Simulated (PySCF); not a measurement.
**singlet CaI+ at 6 levels**

Wanted: a comparison of 6 runs (HF/STO-3G, B2PLYP/def2-TZVPP, CAM-B3LYP/def2-TZVPP, M06-2X/def2-TZVPP, wB97X/def2-TZVPP, SCS-MP2/def2-TZVPP) of singlet CaI+. Input form: a Python script.

The calculation is run with PySCF 2.14.0.

7 further runs of the same task are left out: 7 set aside as unsound or not needed.

## Step 1: The molecule

CaI+: 2 atoms, total charge +1, spin state singlet. As SMILES of the parent species, `[Ca][I]`. The coordinates come from a PBE0-D4/def2-TZVP relaxation. That shape belongs to the parent species and isn't relaxed for this state.

Bond lengths: Ca1–I2 2.825 Å.

## Step 2: The energy at HF/STO-3G (run 1)

The input, calc.py:

```python
from pyscf import gto, scf

system = gto.M(
    atom=[
    ('Ca', (-0.000000, -0.000000, 0.051180)),
    ('I', (0.000000, 0.000000, 2.876020)),
],
    charge=1,
    basis='sto-3g',
    spin=0,
    max_memory=1860,
    verbose=3,
)

calc0 = scf.RHF(system)
calc0.conv_tol = 1e-10
calc0.kernel()
if not calc0.converged:
    calc0 = calc0.newton().run(calc0.mo_coeff, calc0.mo_occ)

etot = calc0.e_tot
print('E = %.10f Eh' % etot)
```

Command:

```sh
OMP_NUM_THREADS=1 python calc.py
```

Standard output:

```text
converged SCF energy = -7520.56432535954
E = -7520.5643253595 Eh
```

Run time: 0.64 s. Hardware: 1 thread of Intel Xeon Platinum 8488C (Sapphire Rapids), shared host; peak memory 0.13 GiB.

## Step 3: The energy at B2PLYP/def2-TZVPP (core potential) (run 2)

The input, input.py:

```python
from pyscf import gto, dft, mp

molecule = gto.Mole()
molecule.atom = '''
Ca   0.000000   0.000000   0.051180
I    0.000000   0.000000   2.876020
'''
molecule.charge = 1
molecule.basis = 'def2-tzvpp'
molecule.verbose = 4
molecule.ecp = {'I': 'def2-svp'}
molecule.max_memory = 1860
molecule.build()

mf = dft.RKS(molecule)
mf.xc = '0.53*HF + 0.47*B88, 0.73*LYP'
mf.conv_tol = 1e-10
mf.grids.level = 5
mf.kernel()
if not mf.converged:
    mf = mf.newton().run(mf.mo_coeff, mf.mo_occ)

pt = mp.MP2(mf, frozen=9).run()
energy = mf.e_tot + 0.27 * pt.e_corr
print('PT2 part  %.8f' % (0.27 * pt.e_corr))
print(f'total energy: {energy:.8f} hartree')
```

Command:

```sh
OMP_NUM_THREADS=1 python input.py
```

Standard output:

```text
PySCF version 2.14.0

[... 78 lines left out ...]
converged SCF energy = -974.600573389898
[... 1 line left out ...]
******** <class 'pyscf.mp.mp2.RMP2'> ********
nocc = 13, nmo = 77
frozen orbitals 9
E(RMP2) = -975.386747775155  E_corr = -0.786174385256363
E(SCS-RMP2) = -975.307304846517  E_corr = -0.70673145661864
E_corr(same-spin) = -0.273089775794996
E_corr(oppo-spin) = -0.513084609461368
PT2 part  -0.21226708
total energy: -974.81284047 hartree
```

Wall time 6.9 s (1 thread of Intel Xeon Platinum 8488C (Sapphire Rapids), shared host); peak memory 0.4 GiB.

Run 3 isn't shown in full; the table further down has it.

## Step 4: A single-point energy at M06-2X/def2-TZVPP (core potential) (run 4)

The input, geometry.xyz:

```xyz
2
CaI
Ca     0.000000     0.000000     0.051180
I      0.000000     0.000000     2.876020
```

The input, calc.py:

```python
from pyscf import gto, dft

system = gto.M(
    atom='geometry.xyz',
    verbose=3,
    max_memory=1860,
    basis='def2-tzvpp',
    ecp={'I': 'def2-svp'},
    charge=1,
)

mf = dft.RKS(system)
mf.xc = 'm06-2x'
mf.conv_tol = 1e-10
mf.grids.level = 5
mf.kernel()
if not mf.converged:
    mf = mf.newton().run(mf.mo_coeff, mf.mo_occ)

energy = mf.e_tot
print('E = %.10f Eh' % energy)
```

Command:

```sh
OMP_NUM_THREADS=1 python calc.py
```

Standard output:

```text
converged SCF energy = -975.048032306241
E = -975.0480323062 Eh
```

It took 11 s on 1 thread of Intel Xeon Platinum 8488C (Sapphire Rapids), shared host; peak memory 0.43 GiB.

Run 5 isn't shown in full; the table further down has it.

## Step 5: A single-point energy at SCS-MP2/def2-TZVPP (core potential) (run 6)

The input, run.py:

```python
from pyscf import gto, scf, mp

system = gto.M(
    atom=[
    ('Ca', (-0.000000, -0.000000, 0.051180)),
    ('I', (0.000000, 0.000000, 2.876020)),
],
    max_memory=1860,
    basis='def2-tzvpp',
    charge=1,
    ecp={'I': 'def2-svp'},
    spin=0,
    verbose=3,
)

mf = scf.RHF(system)
mf.conv_tol = 1e-10
mf.kernel()
if not mf.converged:
    mf = mf.newton().run(mf.mo_coeff, mf.mo_occ)

pt = mp.MP2(mf, frozen=9).run()
energy = mf.e_tot + 1.2 * pt.e_corr_os + pt.e_corr_ss / 3
print('E(%s) = %.9f' % ('SCS-MP2', energy))
```

Command:

```sh
OMP_NUM_THREADS=1 python run.py
```

Standard output:

```text
converged SCF energy = -973.290372398033
E(RMP2) = -973.963119297168  E_corr = -0.672746899134769
E(SCS-RMP2) = -973.894284055842  E_corr = -0.603911657809074
E(SCS-MP2) = -973.894284056
```

Run time: 1.8 s. Hardware: 1 thread of Intel Xeon Platinum 8488C (Sapphire Rapids), shared host; peak memory 0.2 GiB.

## Step 6: The series

| run | level | core potential | frozen core orbitals | energy (Eh) | HOMO energy (eV) | LUMO energy (eV) | HOMO–LUMO gap (eV) | wall time |
| --- | --- | --- | --- | --- | --- | --- | --- | --- |
| 1 | HF/STO-3G | – | – | -7520.564325 | -11.40 | -4.45 | 6.95 | 0.64 s |
| 2 | B2PLYP/def2-TZVPP (core potential) | def2-svp | 9 | -974.812840 | -11.91 | -6.85 | 5.06 | 6.9 s |
| 3 | CAM-B3LYP/def2-TZVPP (core potential) | def2-svp | – | -975.157266 | -12.36 | -6.85 | 5.51 | 15 s |
| 4 | M06-2X/def2-TZVPP (core potential) | def2-svp | – | -975.048032 | -12.19 | -7.04 | 5.15 | 11 s |
| 5 | wB97X/def2-TZVPP (core potential) | def2-svp | – | -975.180442 | -13.20 | -5.34 | 7.86 | 15 s |
| 6 | SCS-MP2/def2-TZVPP (core potential) | def2-svp | 9 | -973.894284 | -13.28 | -5.55 | 7.72 | 1.8 s |

## Step 7: Results

| quantity | value |
| --- | --- |
| run 6: total energy | -973.89428 Eh |
| run 6: HOMO energy (Hartree–Fock orbitals) | -13.28 eV |
| run 6: LUMO energy (Hartree–Fock orbitals) | -5.55 eV |
| run 6: HOMO–LUMO gap (Hartree–Fock orbitals) | 7.72 eV |
| run 6: correlation energy (9 core orbitals frozen) | -603.9 mEh |

Over runs 1, 2, 3, 4, 5 the HOMO–LUMO gap runs from 5.06 eV (B2PLYP/def2-TZVPP) to 7.86 eV (wB97X/def2-TZVPP). A double hybrid's value is that of its SCF part. Totals of different functionals can't be ranked against each other. Some runs of one species differ in core potentials or relativity; totals across that change don't compare. In run 1 the basis is minimal, so the values are rough. In run 1 relativity is left out where basis or elements ask for it. All runs together took 50 s, the longest 15 s.
